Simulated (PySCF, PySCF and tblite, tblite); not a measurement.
# C7H13Cl: a path driven as ring inversion, and NMR exchange, part 3 of 4

PySCF and tblite. Atoms count from 0. The steps go on from the part before.

## 17. Kinetics and line shapes

The job: settings as JSON, then the geometry in Å.

```
{"job": {"smiles": "C[C@H]1CCCC[C@H]1Cl", "charge": 0, "mult": 1, "motion": "ring", "what": "6-membered ring", "atoms": [1, 2, 3, 4, 5, 6], "ring": [1, 2, 3, 4, 5, 6], "study": "path", "level": {"kind": "nmr", "xc": "PBE0", "basis": "pcSseg-1"}, "fields": [100, 300, 360], "first": 5, "seed": 404, "kind": "path"}, "charge": 0, "multiplicity": 1}
C     -2.306138     0.316444     0.762387
C     -0.786055     0.217898     0.671960
C     -0.335550    -1.207818     0.351353
C      1.186762    -1.300087     0.308609
C      1.745238    -0.340535    -0.737038
C      1.306618     1.090292    -0.437649
C     -0.210566     1.198551    -0.349995
Cl    -0.912821     0.903162    -1.973569
H     -2.762800     0.030543    -0.181716
H     -2.678831    -0.346148     1.539825
H     -2.611547     1.333516     0.999547
H     -0.361530     0.506523     1.642014
H     -0.746220    -1.502733    -0.615857
H     -0.730564    -1.889882     1.106603
H      1.595572    -1.048394     1.290740
H      1.488587    -2.322035     0.072228
H      1.379618    -0.628107    -1.724242
H      2.835401    -0.391868    -0.752934
H      1.722619     1.409329     0.521844
H      1.679886     1.766835    -1.208975
H     -0.506599     2.221456    -0.098186
```

What it wrote:

```text
stationary points (kcal/mol above the start)
  n  kind          group   xTB      DFT    lowest mode
  0  minimum      C1       0.00     0.00     116.3
  1  saddle       C1      10.85    12.75    -209.8
  2  intermediate C1       6.01     8.19      72.7
  3  saddle       C1       6.92     8.78     -76.9
  4  intermediate C1       6.24     7.92     112.9
  5  saddle       C1      11.21    11.82    -204.5
  6  minimum      C1       1.14     1.33     116.2

GFN2-xTB energies: T/K, barrier G, reaction G (kcal/mol), k forward, k back (1/s)
 150.00    11.31     1.27    8.9e-05    0.00632
 200.00    11.31     1.26       1.42         34
 250.00    11.33     1.25        464   5.79e+03
 298.15    11.37     1.25   1.93e+04   1.58e+05
 350.00    11.44     1.24   3.37e+05   1.99e+06
 400.00    11.52     1.23    2.6e+06   1.22e+07
 500.00    11.73     1.21   4.47e+07   1.51e+08

PBE0/pcSseg-1 + D3(BJ) energies: T/K, barrier G, reaction G (kcal/mol), k forward, k back (1/s)
 150.00    12.69     1.46   9.43e-07   0.000126
 200.00    12.72     1.45     0.0467        1.8
 250.00    12.77     1.44       30.3        551
 298.15    12.83     1.43   1.96e+03    2.2e+04
 350.00    12.93     1.42    4.8e+04   3.71e+05
 400.00    13.03     1.41   4.73e+05    2.8e+06
 500.00    13.30     1.39   1.14e+07   4.64e+07
```

Barriers by level (kcal/mol; entropies in cal/(mol K)). Zero-point and thermal terms come from xTB in every row. ΔG‡ leaves symmetry out; the rate counts one path and all 3 saddles; effective ΔG‡, where given, is the barrier that would give that rate by Eyring's equation alone:

| level | ΔE‡ | with zero-point | ΔH‡ | ΔS‡ | ΔG‡ (298 K) | ΔE of reaction | k at 298 K (1/s) | effective ΔG‡ |
| --- | --- | --- | --- | --- | --- | --- | --- | --- |
| GFN2-xTB | 11.21 | 11.38 | 11.20 | -0.6 | 11.37 | 1.14 | 1.9e+04 | 11.61 |
| PBE0/pcSseg-1 + D3(BJ) | 12.75 | 12.74 | 12.51 | -1.1 | 12.83 | 1.33 | 2e+03 | 12.96 |

Sites that the driver pairs across this motion, and where their lines would merge (no couplings; faster rotations or exchange between molecules can average them sooner):

| nucleus | sites: shielding (ppm) | proton frequency (MHz) | spread (Hz) | coalescence (K) | lines at 298 K |
| --- | --- | --- | --- | --- | --- |
| $^{13}$C | C0: 164.1; C0 (end): 173.8 | 360 | 875 | not given | – |
| $^{13}$C | C3: 156.7; C3 (end): 164.7 | 360 | 722 | not given | – |
| $^{13}$C | C4: 163.8; C4 (end): 156.2 | 360 | 693 | not given | – |
| $^{13}$C | C2: 156.2; C2 (end): 151.2 | 360 | 450 | not given | – |
| $^{13}$C | C5: 148.0; C5 (end): 152.3 | 360 | 386 | not given | – |
| $^{1}$H | H11: 30.24; H11 (end): 29.68 | 360 | 204 | not given | – |
| $^{13}$C | C1: 145.7; C1 (end): 147.9 | 360 | 202 | not given | – |
| $^{1}$H | H19: 29.61; H19 (end): 29.98 | 360 | 132 | not given | – |

A dash: the driver gave no coalescence for this row (it judged the minor form too scarce).

Rows that set an atom against itself at the end compare its shielding in the two forms.

## 18. Shieldings, start: PBE0/pcseg-1

The job: settings as JSON, then the geometry in Å.

```
{"job": {"kind": "nmr", "xc": "PBE0", "basis": "pcseg-1", "pop": false}, "charge": 0, "multiplicity": 1}
C     -2.306138     0.316444     0.762387
C     -0.786055     0.217898     0.671960
C     -0.335550    -1.207818     0.351353
C      1.186762    -1.300087     0.308609
C      1.745238    -0.340535    -0.737038
C      1.306618     1.090292    -0.437649
C     -0.210566     1.198551    -0.349995
Cl    -0.912821     0.903162    -1.973569
H     -2.762800     0.030543    -0.181716
H     -2.678831    -0.346148     1.539825
H     -2.611547     1.333516     0.999547
H     -0.361530     0.506523     1.642014
H     -0.746220    -1.502733    -0.615857
H     -0.730564    -1.889882     1.106603
H      1.595572    -1.048394     1.290740
H      1.488587    -2.322035     0.072228
H      1.379618    -0.628107    -1.724242
H      2.835401    -0.391868    -0.752934
H      1.722619     1.409329     0.521844
H      1.679886     1.766835    -1.208975
H     -0.506599     2.221456    -0.098186
```

What it wrote:

```text
coarse grid: 17288 points
cycle   1  E = -734.1334594601  dE =  8.696e-01  |g| = 4.018e-01  |ddm| = 4.388e+00
cycle   2  E = -734.1288953150  dE =  4.564e-03  |g| = 4.421e-01  |ddm| = 9.103e-01
cycle   3  E = -734.1797549929  dE = -5.086e-02  |g| = 3.801e-02  |ddm| = 4.755e-01
cycle   4  E = -734.1800475787  dE = -2.926e-04  |g| = 1.604e-02  |ddm| = 6.416e-02
cycle   5  E = -734.1801085052  dE = -6.093e-05  |g| = 4.549e-03  |ddm| = 2.145e-02
cycle   6  E = -734.1801135078  dE = -5.003e-06  |g| = 7.043e-04  |ddm| = 5.582e-03
final grid: 160040 points
cycle   7  E = -734.2328242978  dE = -5.969e-05  |g| = 9.725e-03  |ddm| = 4.357e-02
cycle   8  E = -734.2328105929  dE =  1.370e-05  |g| = 1.225e-02  |ddm| = 2.237e-02
cycle   9  E = -734.2328492377  dE = -3.864e-05  |g| = 1.206e-03  |ddm| = 1.370e-02
cycle  10  E = -734.2328495878  dE = -3.500e-07  |g| = 2.884e-04  |ddm| = 1.919e-03
cycle  11  E = -734.2328496080  dE = -2.018e-08  |g| = 5.610e-05  |ddm| = 3.323e-04
cycle  12  E = -734.2328496087  dE = -6.958e-10  |g| = 2.112e-05  |ddm| = 8.966e-05
converged SCF energy = -734.2328496087

GIAO shielding tensors (ppm)
atom      isotropic    diamagn.    paramagn.     s11        s22        s33       span
  0 C      172.866     244.289     -71.423    153.772    167.832    196.994     43.222
  1 C      153.549     246.553     -93.004    146.215    150.072    164.360     18.145
  2 C      164.401     246.309     -81.907    154.524    157.815    180.866     26.342
  3 C      165.052     245.743     -80.691    161.626    166.439    167.090      5.464
  4 C      172.408     246.022     -73.613    165.678    170.057    181.490     15.812
  5 C      156.888     246.375     -89.487    146.108    154.143    170.412     24.304
  6 C      125.509     247.109    -121.600     88.770    129.198    158.561     69.790
  7 Cl     867.296    1148.556    -281.260    731.812    826.682   1043.393    311.582
  8 H       30.377      29.027       1.350     25.517     31.012     34.602      9.085
  9 H       30.926      28.727       2.199     26.096     28.492     38.190     12.094
 10 H       30.953      28.934       2.019     26.416     27.924     38.521     12.105
 11 H       30.480      32.609      -2.129     26.186     29.727     35.527      9.341
 12 H       30.193      30.452      -0.259     27.346     29.918     33.316      5.970
 13 H       30.584      31.103      -0.519     24.899     29.740     37.113     12.214
 14 H       30.741      30.421       0.320     26.817     28.545     36.861     10.044
 15 H       30.098      29.255       0.843     25.064     27.700     37.530     12.466
 16 H       29.864      29.489       0.375     25.524     29.863     34.205      8.681
 17 H       30.434      29.024       1.410     25.159     27.846     38.299     13.140
 18 H       30.275      30.574      -0.299     26.638     27.571     36.616      9.978
 19 H       29.774      29.923      -0.148     25.075     27.921     36.328     11.253
 20 H       27.839      31.744      -3.905     24.054     25.959     33.503      9.450
```

Run time: 29 s. Hardware: 1 thread of Arm Neoverse V1, shared host; peak memory 0.87 GiB.

Key values: HOMO -8.12 eV, LUMO 1.03 eV; dipole 2.11 D.

## 19. Single-point energy, saddle of leg 3: PBE0/pcseg-1

The job: settings as JSON, then the geometry in Å.

```
{"job": {"kind": "sp", "xc": "PBE0", "basis": "pcseg-1", "pop": false}, "charge": 0, "multiplicity": 1}
C     -1.856789    -0.096016    -0.439477
C     -0.946270     0.237940     0.737862
C     -0.103612    -0.955794     1.188263
C      1.002051    -1.359855     0.196257
C      1.375872    -0.356954    -0.918619
C      0.858934     1.093570    -0.805513
C      0.038305     1.362329     0.444132
Cl    -0.826600     2.921380     0.241872
H     -1.300049    -0.540265    -1.258157
H     -2.619801    -0.803368    -0.122366
H     -2.351974     0.803694    -0.797014
H     -1.578282     0.546842     1.578260
H     -0.760164    -1.808667     1.366567
H      0.353091    -0.696780     2.146387
H      1.898774    -1.583213     0.776247
H      0.711305    -2.292487    -0.289373
H      1.022176    -0.759311    -1.869131
H      2.464058    -0.329518    -0.988002
H      1.697890     1.791113    -0.829630
H      0.234680     1.317682    -1.671723
H      0.686405     1.507676     1.313156
```

What it wrote:

```text
coarse grid: 17288 points
cycle   1  E = -734.1179968676  dE =  8.359e-01  |g| = 3.860e-01  |ddm| = 4.420e+00
cycle   2  E = -734.1153413735  dE =  2.655e-03  |g| = 4.192e-01  |ddm| = 8.614e-01
cycle   3  E = -734.1603911560  dE = -4.505e-02  |g| = 4.251e-02  |ddm| = 4.458e-01
cycle   4  E = -734.1607897605  dE = -3.986e-04  |g| = 1.440e-02  |ddm| = 8.021e-02
cycle   5  E = -734.1608433746  dE = -5.361e-05  |g| = 4.031e-03  |ddm| = 2.578e-02
cycle   6  E = -734.1608473705  dE = -3.996e-06  |g| = 8.446e-04  |ddm| = 5.319e-03
final grid: 160040 points
cycle   7  E = -734.2145463298  dE = -7.851e-05  |g| = 9.188e-03  |ddm| = 4.807e-02
cycle   8  E = -734.2145354480  dE =  1.088e-05  |g| = 1.136e-02  |ddm| = 2.080e-02
cycle   9  E = -734.2145686103  dE = -3.316e-05  |g| = 1.210e-03  |ddm| = 1.313e-02
cycle  10  E = -734.2145689651  dE = -3.549e-07  |g| = 3.163e-04  |ddm| = 2.232e-03
cycle  11  E = -734.2145689890  dE = -2.389e-08  |g| = 8.014e-05  |ddm| = 4.130e-04
cycle  12  E = -734.2145689905  dE = -1.505e-09  |g| = 2.249e-05  |ddm| = 1.258e-04
cycle  13  E = -734.2145689907  dE = -1.346e-10  |g| = 3.532e-06  |ddm| = 3.531e-05
converged SCF energy = -734.2145689907
```

Wall time 16 s (1 thread of Arm Neoverse V1, shared host); peak memory 0.67 GiB.

This run: HOMO -8.11 eV, LUMO 0.64 eV; dipole 2.45 D.

## 20. Shieldings, end: PBE0/pcseg-1

The job: settings as JSON, then the geometry in Å.

```
{"job": {"kind": "nmr", "xc": "PBE0", "basis": "pcseg-1", "pop": false}, "charge": 0, "multiplicity": 1}
C     -2.018378    -0.075774    -0.161279
C     -0.900304     0.266161     0.821034
C     -0.033092    -0.956438     1.154413
C      0.823889    -1.400200    -0.028260
C      1.704854    -0.253978    -0.514704
C      0.854595     0.961481    -0.880436
C      0.025671     1.378110     0.324188
Cl    -0.915152     2.852321    -0.072118
H     -1.628871    -0.453465    -1.101599
H     -2.664779    -0.836185     0.270872
H     -2.618021     0.806610    -0.368799
H     -1.372547     0.613650     1.747566
H     -0.679183    -1.776545     1.472593
H      0.623486    -0.706228     1.991592
H      1.449114    -2.242514     0.274711
H      0.185426    -1.742335    -0.843730
H      2.284967    -0.569204    -1.383685
H      2.407567     0.023168     0.274927
H      1.496045     1.790264    -1.186122
H      0.197678     0.723011    -1.717516
H      0.692235     1.678617     1.138897
```

What it wrote:

```text
coarse grid: 17288 points
cycle   1  E = -734.1331613931  dE =  8.605e-01  |g| = 3.953e-01  |ddm| = 4.402e+00
cycle   2  E = -734.1292566727  dE =  3.905e-03  |g| = 4.343e-01  |ddm| = 8.784e-01
cycle   3  E = -734.1776120444  dE = -4.836e-02  |g| = 4.118e-02  |ddm| = 4.518e-01
cycle   4  E = -734.1779839410  dE = -3.719e-04  |g| = 1.487e-02  |ddm| = 7.970e-02
cycle   5  E = -734.1780411812  dE = -5.724e-05  |g| = 4.075e-03  |ddm| = 2.574e-02
cycle   6  E = -734.1780452056  dE = -4.024e-06  |g| = 9.241e-04  |ddm| = 5.276e-03
final grid: 160040 points
cycle   7  E = -734.2311957455  dE = -6.546e-05  |g| = 8.971e-03  |ddm| = 4.247e-02
cycle   8  E = -734.2311854509  dE =  1.029e-05  |g| = 1.106e-02  |ddm| = 1.957e-02
cycle   9  E = -734.2312168162  dE = -3.137e-05  |g| = 1.141e-03  |ddm| = 1.237e-02
cycle  10  E = -734.2312171260  dE = -3.098e-07  |g| = 3.199e-04  |ddm| = 2.057e-03
cycle  11  E = -734.2312171508  dE = -2.479e-08  |g| = 6.578e-05  |ddm| = 3.940e-04
cycle  12  E = -734.2312171518  dE = -1.001e-09  |g| = 2.098e-05  |ddm| = 1.060e-04
cycle  13  E = -734.2312171519  dE = -1.160e-10  |g| = 3.388e-06  |ddm| = 2.967e-05
converged SCF energy = -734.2312171519

GIAO shielding tensors (ppm)
atom      isotropic    diamagn.    paramagn.     s11        s22        s33       span
  0 C      182.943     246.157     -63.214    169.160    183.610    196.058     26.898
  1 C      155.813     246.028     -90.214    148.364    152.359    166.717     18.353
  2 C      159.943     246.230     -86.287    152.825    158.908    168.095     15.270
  3 C      173.384     246.204     -72.820    166.448    171.720    181.983     15.535
  4 C      164.390     246.579     -82.189    159.281    163.856    170.033     10.752
  5 C      160.869     246.704     -85.835    144.837    154.831    182.939     38.102
  6 C      126.148     244.363    -118.215     94.217    124.563    159.664     65.447
  7 Cl     791.325    1147.340    -356.015    579.380    737.796   1056.799    477.419
  8 H       30.691      29.766       0.925     26.497     30.404     35.173      8.676
  9 H       31.210      29.377       1.833     26.592     28.222     38.816     12.224
 10 H       30.091      29.107       0.984     23.694     30.927     35.653     11.959
 11 H       29.898      31.733      -1.835     26.423     27.537     35.735      9.312
 12 H       30.172      30.810      -0.639     25.466     28.204     36.845     11.379
 13 H       30.386      31.146      -0.760     26.417     28.344     36.397      9.979
 14 H       30.534      29.443       1.091     25.409     27.947     38.245     12.836
 15 H       30.444      30.296       0.148     26.601     29.292     35.440      8.838
 16 H       30.082      29.309       0.773     24.952     27.748     37.546     12.594
 17 H       30.666      30.392       0.274     26.737     28.633     36.629      9.892
 18 H       30.025      29.886       0.139     24.383     29.726     35.966     11.583
 19 H       30.131      30.031       0.100     27.689     29.257     33.447      5.758
 20 H       28.097      30.891      -2.794     23.051     29.739     31.501      8.450
```

Run time: 31 s. Hardware: 1 thread of Arm Neoverse V1, shared host; peak memory 0.88 GiB.

In short: HOMO -8.15 eV, LUMO 0.84 eV; dipole 2.43 D.

## 21. Single-point energy, saddle of leg 1: PBE0/pcseg-1

The job: settings as JSON, then the geometry in Å.

```
{"job": {"kind": "sp", "xc": "PBE0", "basis": "pcseg-1", "pop": false}, "charge": 0, "multiplicity": 1}
C     -2.233049     0.426384     0.891994
C     -0.752916     0.219686     0.586193
C     -0.451865    -1.187003     0.078473
C      1.042825    -1.451486     0.197909
C      1.925857    -0.320954    -0.367184
C      1.238741     0.985037    -0.831400
C     -0.229035     1.213971    -0.441942
Cl    -1.248316     1.134363    -1.926558
H     -2.839276     0.209139     0.016645
H     -2.541790    -0.235278     1.697864
H     -2.422039     1.453698     1.197093
H     -0.182184     0.391184     1.507417
H     -0.777640    -1.271734    -0.959100
H     -0.998345    -1.928044     0.664033
H      1.276472    -1.584559     1.256946
H      1.285757    -2.389597    -0.303219
H      2.488885    -0.709152    -1.216505
H      2.661508    -0.060223     0.395311
H      1.819969     1.823456    -0.442122
H      1.305441     1.043931    -1.918250
H     -0.369002     2.237180    -0.083599
```

What it wrote:

```text
coarse grid: 17288 points
cycle   1  E = -734.1155585129  dE =  8.423e-01  |g| = 3.968e-01  |ddm| = 4.392e+00
cycle   2  E = -734.1119080265  dE =  3.650e-03  |g| = 4.336e-01  |ddm| = 9.031e-01
cycle   3  E = -734.1607327802  dE = -4.882e-02  |g| = 3.989e-02  |ddm| = 4.701e-01
cycle   4  E = -734.1610506378  dE = -3.179e-04  |g| = 1.805e-02  |ddm| = 6.461e-02
cycle   5  E = -734.1611273666  dE = -7.673e-05  |g| = 5.311e-03  |ddm| = 2.398e-02
cycle   6  E = -734.1611340291  dE = -6.663e-06  |g| = 1.333e-03  |ddm| = 8.267e-03
final grid: 160040 points
cycle   7  E = -734.2130059296  dE = -4.552e-05  |g| = 9.993e-03  |ddm| = 3.989e-02
cycle   8  E = -734.2129878923  dE =  1.804e-05  |g| = 1.308e-02  |ddm| = 2.424e-02
cycle   9  E = -734.2130321453  dE = -4.425e-05  |g| = 1.126e-03  |ddm| = 1.521e-02
cycle  10  E = -734.2130324572  dE = -3.118e-07  |g| = 2.582e-04  |ddm| = 1.710e-03
cycle  11  E = -734.2130324732  dE = -1.607e-08  |g| = 5.354e-05  |ddm| = 3.019e-04
cycle  12  E = -734.2130324739  dE = -6.305e-10  |g| = 2.108e-05  |ddm| = 8.263e-05
converged SCF energy = -734.2130324739
```

It took 15 s on 1 thread of Arm Neoverse V1, shared host; peak memory 0.68 GiB.

Key values: HOMO -8.07 eV, LUMO 0.87 eV; dipole 2.23 D.

**Single-point energy, minimum 1: PBE0/pcseg-1**

The job: settings as JSON, then the geometry in Å.

```
{"job": {"kind": "sp", "xc": "PBE0", "basis": "pcseg-1", "pop": false}, "charge": 0, "multiplicity": 1}
C     -2.257125     0.310720     0.149457
C     -0.866307     0.234939     0.776420
C     -0.288080    -1.178061     0.569812
C      1.235990    -1.174586     0.582231
C      1.775413    -0.400642    -0.626913
C      0.828537     0.739305    -1.029549
C      0.120716     1.268305     0.207773
Cl    -0.688259     2.820537    -0.172613
H     -2.196412     0.240265    -0.934233
H     -2.865793    -0.513021     0.515881
H     -2.751875     1.243253     0.405386
H     -0.967586     0.426388     1.850121
H     -0.628535    -1.573300    -0.389055
H     -0.670162    -1.837474     1.350476
H      1.585238    -0.718444     1.510505
H      1.611058    -2.199006     0.561821
H      1.895891    -1.075168    -1.475803
H      2.760257     0.003130    -0.386954
H      1.390678     1.540332    -1.511189
H      0.083018     0.385836    -1.742962
H      0.865331     1.529483     0.964417
```

What it wrote:

```text
coarse grid: 17288 points
cycle   1  E = -734.1227490237  dE =  8.528e-01  |g| = 3.916e-01  |ddm| = 4.441e+00
cycle   2  E = -734.1205909230  dE =  2.158e-03  |g| = 4.224e-01  |ddm| = 8.681e-01
cycle   3  E = -734.1665287587  dE = -4.594e-02  |g| = 3.897e-02  |ddm| = 4.381e-01
cycle   4  E = -734.1668524999  dE = -3.237e-04  |g| = 1.566e-02  |ddm| = 7.373e-02
cycle   5  E = -734.1669151686  dE = -6.267e-05  |g| = 3.972e-03  |ddm| = 2.479e-02
cycle   6  E = -734.1669189308  dE = -3.762e-06  |g| = 7.839e-04  |ddm| = 4.882e-03
final grid: 160040 points
cycle   7  E = -734.2204019353  dE = -6.798e-05  |g| = 9.702e-03  |ddm| = 4.481e-02
cycle   8  E = -734.2203885669  dE =  1.337e-05  |g| = 1.216e-02  |ddm| = 2.200e-02
cycle   9  E = -734.2204266634  dE = -3.810e-05  |g| = 1.274e-03  |ddm| = 1.413e-02
cycle  10  E = -734.2204270610  dE = -3.976e-07  |g| = 3.135e-04  |ddm| = 2.200e-03
cycle  11  E = -734.2204270847  dE = -2.366e-08  |g| = 6.575e-05  |ddm| = 3.709e-04
cycle  12  E = -734.2204270857  dE = -9.943e-10  |g| = 2.138e-05  |ddm| = 1.063e-04
converged SCF energy = -734.2204270857
```

Run time: 15 s. Hardware: 1 thread of Arm Neoverse V1, shared host; peak memory 0.67 GiB.

This run: HOMO -8.08 eV, LUMO 0.81 eV; dipole 2.39 D.

(Continued in part 4 of 4.)
